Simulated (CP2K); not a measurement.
# CH2NSn (SMILES N#[C][SnH2]) at PM3

What is the vertical electron affinity of CH2NSn at PM3? 

The calculation is run with CP2K 2026.2.

1 further run of the same task is left out (set aside as unsound or not needed).

### Step 1. The molecule

CH2NSn: 5 atoms, total charge 0, spin state doublet. As SMILES, `N#[C][SnH2]`. The coordinates come from a PBE0-D4/def2-TZVP relaxation.

Bond lengths: N1–C2 1.154 Å, C2–Sn3 2.115 Å, Sn3–H4 1.710 Å, Sn3–H5 1.710 Å. Angles: N1–C2–Sn3 175.8°, C2–Sn3–H4 105.7°, C2–Sn3–H5 105.7°, H4–Sn3–H5 113.6°.

### Step 2. A single-point energy at PM3

molecule.xyz

```xyz
5

N      0.833800    -1.535700     1.665600
C      0.506000    -0.851500     0.796000
Sn     0.009600     0.331100    -0.886300
H     -1.648500     0.038200    -1.184000
H      0.349000     1.944400    -0.432600
```

molecule.inp

```
&GLOBAL
  PROJECT_NAME molecule
  RUN_TYPE ENERGY
  PRINT_LEVEL MEDIUM
&END GLOBAL

&FORCE_EVAL
  METHOD Quickstep
  &DFT
    CHARGE 0
    MULTIPLICITY 2
    UNRESTRICTED_KOHN_SHAM T
    &QS
      METHOD PM3
      EPS_DEFAULT 1.0E-10
      &SE
        &COULOMB
          CUTOFF [angstrom] 50
          RC_RANGE [angstrom] 0
        &END COULOMB
        &EXCHANGE
          CUTOFF [angstrom] 50
          RC_RANGE [angstrom] 0
        &END EXCHANGE
      &END SE
    &END QS
    &POISSON
      PERIODIC NONE
      POISSON_SOLVER ANALYTIC
    &END POISSON
    &SCF
      SCF_GUESS ATOMIC
      EPS_SCF 1.0E-06
      MAX_SCF 150
      ADDED_MOS 8
      &DIAGONALIZATION
        ALGORITHM STANDARD
      &END DIAGONALIZATION
      &MIXING
        METHOD DIRECT_P_MIXING
        ALPHA 0.4
      &END MIXING
    &END SCF
    &PRINT
      &MOMENTS
        PERIODIC F
        REFERENCE COM
        MAX_MOMENT 1
      &END MOMENTS
      &MO ON
        ENERGIES T
        OCCUPATION_NUMBERS T
        NDIGITS 6
        &EACH
          QS_SCF 0
        &END EACH
        ADD_LAST NUMERIC
      &END MO
      &HIRSHFELD OFF
      &END HIRSHFELD
    &END PRINT
  &END DFT
  &SUBSYS
    &CELL
      ABC [angstrom] 18.5 19.5 18.8
      PERIODIC NONE
    &END CELL
    &TOPOLOGY
      COORD_FILE_NAME molecule.xyz
      COORD_FILE_FORMAT XYZ
      &CENTER_COORDINATES
      &END CENTER_COORDINATES
    &END TOPOLOGY
  &END SUBSYS
&END FORCE_EVAL
```

Started as:

```
$ OMP_NUM_THREADS=1 cp2k.psmp -i molecule.inp > molecule.out 2>&1
```

Standard output (excerpt; [...] marks lines left out):

```text
CP2K| version string:                                       CP2K version 2026.2
[...]
 GLOBAL| Method name                                                        CP2K
[...]
 GLOBAL| Run type                                                         ENERGY
[...]
 *** WARNING in qs_environment.F:2191 :: More ADDED_MOs requested for beta ***
 *** spin than available.                                                  ***
 *** WARNING in qs_environment.F:2210 :: More added MOs requested than     ***
 *** available. The full set of unoccupied MOs will be used. Use           ***
 *** 'ADDED_MOS -1' to always use all available MOs and to get rid of this ***
[...]
                             - Atoms:                                          5
[...]
                             - Spherical basis functions:                     14
[...]
 Number of electrons:                                                          8
[...]
     1 P_Mix/Diag. 0.40E+00    0.0     0.46265110       -11.1016445001 -1.11E+01
[...]
    21 DIIS/Diag.  0.44E-06    0.0     0.00000073       -14.3619289303 -6.64E-12
  *** SCF run converged in    21 steps ***
  Core-core repulsion energy [eV]:                            492.47350537954787
  Core Hamiltonian energy [eV]:                              -593.28247196544805
  Two-electron integral energy [eV]:                         -579.99798891618832
  Electronic energy [eV]:                                    -883.28146642354216
  Total energy [eV]:                                         -390.80796104399434
  Atomic reference energy [eV]:                               393.83834891532183
  Heat of formation [kcal/mol]:                                69.88240999272416
[...]
 SE_DIPOLE| Moment [Debye]          0.72393075      -2.01810947       3.20334907
 SE_DIPOLE| Derivative [a.u.]       0.00000000       0.00000000       0.00000000
 ENERGY| Total FORCE_EVAL ( QS ) energy [hartree]            -14.361928930337488
[...]
```

It took 0.3 s on 1 thread of Arm Neoverse V1, shared host.

### Step 3. The singlet anion, same level

molecule.xyz is that of step 2.

gas.inp

```
&GLOBAL
 PROJECT_NAME gas
 RUN_TYPE ENERGY
 PRINT_LEVEL MEDIUM
&END GLOBAL
&FORCE_EVAL
 METHOD QUICKSTEP
 &DFT
  CHARGE -1
  &QS
   METHOD PM3
   EPS_DEFAULT 1.0E-10
   &SE
    &COULOMB
     CUTOFF [angstrom] 50
     RC_RANGE [angstrom] 0
    &END COULOMB
    &EXCHANGE
     CUTOFF [angstrom] 50
     RC_RANGE [angstrom] 0
    &END EXCHANGE
   &END SE
  &END QS
  ! no periodic images
  &POISSON
   PERIODIC NONE
   POISSON_SOLVER ANALYTIC
  &END POISSON
  &SCF
   SCF_GUESS ATOMIC
   EPS_SCF 1.0E-06
   MAX_SCF 150
   ADDED_MOS 8
   &DIAGONALIZATION
    ALGORITHM STANDARD
   &END DIAGONALIZATION
   &MIXING
    METHOD DIRECT_P_MIXING
    ALPHA 0.4
   &END MIXING
  &END SCF
  &PRINT
   &MOMENTS
    PERIODIC F
    REFERENCE COM
    MAX_MOMENT 1
   &END MOMENTS
   &MO ON
    ENERGIES T
    OCCUPATION_NUMBERS T
    NDIGITS 6
    &EACH
     QS_SCF 0
    &END EACH
    ADD_LAST NUMERIC
   &END MO
   &HIRSHFELD OFF
   &END HIRSHFELD
  &END PRINT
 &END DFT
 &SUBSYS
  &CELL
   ABC 18.5 19.5 18.8
   PERIODIC NONE
  &END CELL
  &TOPOLOGY
   COORD_FILE_NAME molecule.xyz
   COORD_FILE_FORMAT XYZ
   &CENTER_COORDINATES
   &END CENTER_COORDINATES
  &END TOPOLOGY
 &END SUBSYS
&END FORCE_EVAL
```

Started as:

```
$ OMP_NUM_THREADS=1 cp2k.psmp -i gas.inp -o gas.out
```

Standard output (excerpt; [...] marks lines left out):

```text
CP2K| version string:                                       CP2K version 2026.2
[...]
 GLOBAL| Method name                                                        CP2K
[...]
 GLOBAL| Run type                                                         ENERGY
[...]
 *** WARNING in qs_environment.F:2210 :: More added MOs requested than     ***
 *** available. The full set of unoccupied MOs will be used. Use           ***
 *** 'ADDED_MOS -1' to always use all available MOs and to get rid of this ***
[...]
                             - Atoms:                                          5
[...]
                             - Spherical basis functions:                     14
[...]
 Number of electrons:                                                         16
[...]
     1 P_Mix/Diag. 0.40E+00    0.0     0.90998710       -11.2822118276 -1.13E+01
[...]
    18 DIIS/Diag.  0.29E-06    0.0     0.00000066       -14.4805095539 -1.37E-12
  *** SCF run converged in    18 steps ***
  Core-core repulsion energy [eV]:                            492.47350537954787
  Core Hamiltonian energy [eV]:                              -625.22377827157356
  Two-electron integral energy [eV]:                         -522.56886203471629
  Electronic energy [eV]:                                    -886.50820928893177
  Total energy [eV]:                                         -394.03470390938384
  Atomic reference energy [eV]:                               393.83834891532183
  Heat of formation [kcal/mol]:                                -4.52805409135661
[...]
 SE_DIPOLE| Moment [Debye]          2.49165458      -2.64920219       0.10607197
 SE_DIPOLE| Derivative [a.u.]       0.00000000       0.00000000       0.00000000
 ENERGY| Total FORCE_EVAL ( QS ) energy [hartree]            -14.480509553888247
[...]
```

It took 0.26 s on 1 thread of Arm Neoverse V1, shared host.

### Step 4. Summary of results

At PM3:

```
                                          quantity          value
                      doublet CH2NSn: total energy   -14.36193 Eh
                     doublet CH2NSn: dipole moment         3.85 D
doublet CH2NSn: HOMO energy (highest over α and β)      -10.18 eV
 doublet CH2NSn: LUMO energy (lowest over α and β)       -2.93 eV
                 doublet CH2NSn: heat of formation  69.9 kcal/mol
                       singlet anion: total energy   -14.48051 Eh
                        singlet anion: HOMO energy       -3.61 eV
                        singlet anion: LUMO energy        4.38 eV
                      singlet anion: HOMO–LUMO gap        7.99 eV
                  singlet anion: heat of formation  -4.5 kcal/mol
 vertical electron affinity (to the singlet anion)       3.227 eV
```

In words: At fixed nuclei the extra electron is bound by 3.23 eV (74 kcal/mol). A minimal valence basis can't be trusted even for the sign of an electron affinity.
